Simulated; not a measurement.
# GeSiH6O (SMILES [OH][GeH2][SiH3]): RPA@PBE0/cc-pVDZ

Aim: the electronic atomisation energy of GeSiH6O at RPA@PBE0/cc-pVDZ, from 5 runs. 

The results are computed with an electronic-structure code.

63 further runs of the same task are left out: 63 set aside as unsound or not needed. Runs told in other sessions of the task aren't counted.

## (1) The structure to begin with

GeSiH6O has 9 atoms, charge 0, and is taken as a singlet. As SMILES, `[OH][GeH2][SiH3]`. The coordinates come from a PBE0-D4/def2-TZVP relaxation. This is one conformer, not always the lowest.

Bond lengths: O1–Ge2 1.791 Å, Ge2–Si3 2.389 Å, O1–H4 0.960 Å, Ge2–H5 1.546 Å, Ge2–H6 1.536 Å, Si3–H7 1.488 Å, Si3–H8 1.488 Å, Si3–H9 1.486 Å. Some angles: O1–Ge2–Si3 109.9°, O1–Ge2–H5 109.2°, O1–Ge2–H6 103.6°, Si3–Ge2–H5 111.3°, Si3–Ge2–H6 113.0°, Ge2–O1–H4 112.4°, Ge2–Si3–H7 110.2°, Ge2–Si3–H8 109.3°, Ge2–Si3–H9 110.4°, H5–Ge2–H6 109.6°.

## (2) The energy at RPA@PBE0/cc-pVDZ

Input file run.yaml:

```yaml
crystal:
  periodic: [false, false, false]
  atoms:
    - {symbol: O, position_ang: [-1.665400, 1.003200, -0.854800]}
    - {symbol: Ge, position_ang: [0.086300, 0.899600, -0.495500]}
    - {symbol: Si, position_ang: [0.525800, -1.010700, 0.870400]}
    - {symbol: H, position_ang: [-1.973400, 0.267900, -1.389000]}
    - {symbol: H, position_ang: [0.873700, 0.832100, -1.824400]}
    - {symbol: H, position_ang: [0.388100, 2.226700, 0.215900]}
    - {symbol: H, position_ang: [1.986000, -1.132800, 1.128400]}
    - {symbol: H, position_ang: [0.060100, -2.236200, 0.166300]}
    - {symbol: H, position_ang: [-0.192800, -0.896100, 2.165800]}
basis:
  gaussian:
    orbitals: cc-pVDZ
correlation:
  method: rpa
  frozen_orbitals: {Ge: 9, H: 0, O: 1, Si: 5}
accuracy: high
hamiltonian:
  xc: pbe0
```

The run is started by

```console
$ dft run run.yaml --threads 1 --pin off --max-ram 3480MiB --events-out events.jsonl --progress --plain --runs-dir runs
```

Output:

```text
Warning: RAYON_NUM_THREADS=1 ignored (pool sized by the plan → 1); use --threads N
Functional definition: PBE0
  name "PBE0"
  parameter a = 0.25
  parameter kappa = 0.804
  parameter beta = 0.06672455060314922
  exchange = (1 - a)*pbe_x(kappa = kappa, mu = beta*pi^2/3) + a*exact_x
  correlation = pbe_c(beta = beta)
2066 factors; integrals over basis functions are off by at most 4.7e-9 eV
mean field evaluation 1: about -66523.3304 eV, gradient 4.6e1 eV
mean field evaluation 2: about -66523.4553 eV, gradient 4.6e1 eV
mean field evaluation 4: about -66527.1464 eV, gradient 4.9e0 eV
mean field evaluation 8: about -66527.2274 eV, gradient 4.6e-2 eV
mean field evaluation 16: about -66527.2274 eV, gradient 3.3e-6 eV
mean field -66527.22744148 eV, -2444.8305146999 hartree, gradient 2.8e-8 eV, S^2 0.000000; 0 other end points of the search recorded, 0 dependent functions left out
15 core orbitals not correlated: weight in the atoms' cores, before any rotation towards them, 1.000 or more for the frozen orbitals, at most 0.000 for the correlated occupied ones
reference -66466.77582127 eV, -2442.6089586328 hartree; 15, 15 occupied and 59, 59 virtual orbitals, 2066 factors
Total energy: -66484.66757388 eV, -2443.2664684137 hartree
```

Run time: 17 s. Hardware: 1 thread of Arm Neoverse V1, shared host; peak memory 0.34 GiB.

## (3) The Ge atom, same level

Input file molecule.yaml:

```yaml
crystal:
  periodic: [false, false, false]
  atoms:
    - symbol: Ge
      position_ang: [0.000000, 0.000000, 0.000000]
basis:
  gaussian: {orbitals: cc-pVDZ}
magnetization: {spin_polarized: true, initial_magnetization: 2}
hamiltonian: {xc: pbe0}
correlation: {method: rpa, frozen_orbitals: {Ge: 9}}
accuracy: high
```

Run the same way, it converges to -2075.39163 Eh (log not shown).

## (4) The H atom

Input file input.yaml:

```yaml
basis:
  gaussian:
    orbitals: cc-pVDZ
crystal:
  periodic: [false, false, false]
  atoms:
    - {symbol: H, position_ang: [0.000000, 0.000000, 0.000000]}
magnetization:
  spin_polarized: true
  initial_magnetization: 1
hamiltonian:
  xc: {name: PBE0}
correlation:
  method: rpa
  frozen_orbitals: {H: 0}
accuracy: high
```

The run is started by

```console
$ dft run input.yaml --threads 1 --pin off --max-ram 3480MiB --events-out events.jsonl --progress --plain --runs-dir runs
```

Output:

```text
Warning: RAYON_NUM_THREADS=1 ignored (pool sized by the plan → 1); use --threads N
Functional definition: PBE0
  name "PBE0"
  parameter a = 0.25
  parameter kappa = 0.804
  parameter beta = 0.06672455060314922
  exchange = (1 - a)*pbe_x(kappa = kappa, mu = beta*pi^2/3) + a*exact_x
  correlation = pbe_c(beta = beta)
15 factors; integrals over basis functions are off by at most 4.6e-8 eV
mean field evaluation 1: about -13.6122 eV, gradient 3.3e-1 eV
mean field evaluation 2: about -13.6122 eV, gradient 3.3e-1 eV
mean field evaluation 4: about -13.6136 eV, gradient 4.5e-6 eV
mean field evaluation 8: about -13.6136 eV, gradient 8.9e-11 eV
mean field -13.61357941 eV, -0.5002898156 hartree, gradient 1.3e-10 eV, S^2 0.750000; 0 other end points of the search recorded, 0 dependent functions left out
reference -13.58584160 eV, -0.4992704701 hartree; 1, 0 occupied and 4, 5 virtual orbitals, 15 factors
Total energy: -13.91894927 eV, -0.5115119511 hartree
```

It took 0.12 s on 1 thread of Arm Neoverse V1, shared host.

## (5) The O atom at the same level

Input file run.yaml:

```yaml
basis:
  gaussian:
    orbitals: cc-pVDZ
crystal:
  periodic: [false, false, false]
  atoms:
    - {symbol: O, position_ang: [0.000000, 0.000000, 0.000000]}
correlation:
  method: rpa
  frozen_orbitals: {O: 1}
magnetization:
  spin_polarized: true
  initial_magnetization: 2
accuracy: high
hamiltonian:
  xc: pbe0
```

Run the same way, it converges to -74.96180 Eh (log not shown).

## (6) The Si atom at the same level

Input file molecule.yaml:

```yaml
crystal:
  periodic: [false, false, false]
  atoms:
    - {symbol: Si, position_ang: [0.000000, 0.000000, 0.000000]}
basis:
  gaussian:
    orbitals: cc-pVDZ
magnetization:
  spin_polarized: true
  initial_magnetization: 2
hamiltonian:
  xc: pbe0
correlation:
  method: rpa
  frozen_orbitals: {Si: 5}
accuracy: high
```

Run the same way, it converges to -288.94143 Eh (log not shown).

## (7) Outcome

At RPA@PBE0/cc-pVDZ, 15 core orbitals frozen:

```
                                  quantity           value
                    molecule: total energy  -2443.26647 Eh
molecule: RPA correlation energy (valence)      -657.5 mEh
                     Ge atom: total energy  -2075.39163 Eh
 Ge atom: RPA correlation energy (valence)      -106.4 mEh
Ge atom: ⟨S²⟩ of the reference determinant           2.003
                      H atom: total energy     -0.51151 Eh
            H atom: RPA correlation energy       -12.2 mEh
 H atom: ⟨S²⟩ of the reference determinant           0.750
                      O atom: total energy    -74.96180 Eh
  O atom: RPA correlation energy (valence)      -170.7 mEh
 O atom: ⟨S²⟩ of the reference determinant           2.002
                     Si atom: total energy   -288.94143 Eh
 Si atom: RPA correlation energy (valence)       -93.7 mEh
Si atom: ⟨S²⟩ of the reference determinant           2.004
             electronic atomisation energy       24.559 eV
```

Taking the molecule apart into free atoms costs 24.56 eV (566 kcal/mol), before zero-point energy and without spin-orbit coupling.
